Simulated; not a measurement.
RuCl2: equation of state with PBE

RuCl2:

```
Ru Cl
1.0
     3.54969    0.00000    0.00000
    -1.77485    3.07412    0.00000
     0.00000    0.00000    5.72639
Ru Cl
1 2
Direct
  0.00000 0.00000 0.00000
  0.33333 0.66667 0.25200
  0.66667 0.33333 0.74800
```

The cell comes from a database or a generator and needn't be the stable form of this composition.

* Program: an electronic-structure code
* Task: equation of state
* Functional: PBE
* Potentials or basis: built-in PAW
* Cutoff: 420 eV
* Density cutoff: 1680 eV
* k mesh: 9 × 9 × 5
* Occupations: fermi-dirac, width 0.05 eV
* Spin: no spin polarisation

```json
{
 "Equilibrium volume": "19.22 Å³/atom (rough: see the caveat)",
 "Bulk modulus at fixed shape and positions": "90 GPa (rough)"
}
```

Energy against volume, from the lowest point:
```tsv
volume (Å³/atom)	energy (meV/atom)
19.579	0.00
19.996	6.30
20.413	16.58
20.829	30.35
21.246	47.17
21.662	66.65
22.079	88.45
```

All runs of the series together: 7.1 s on 2 threads of Intel(R) Xeon(R) 6975P-C (Granite Rapids) (shared host).

Caveat: the minimum lies near or beyond the end of the volumes run; the cell was scaled at fixed shape and fractional positions, which overstates the stiffness of a crystal with free parameters, most of all of layers and chains.
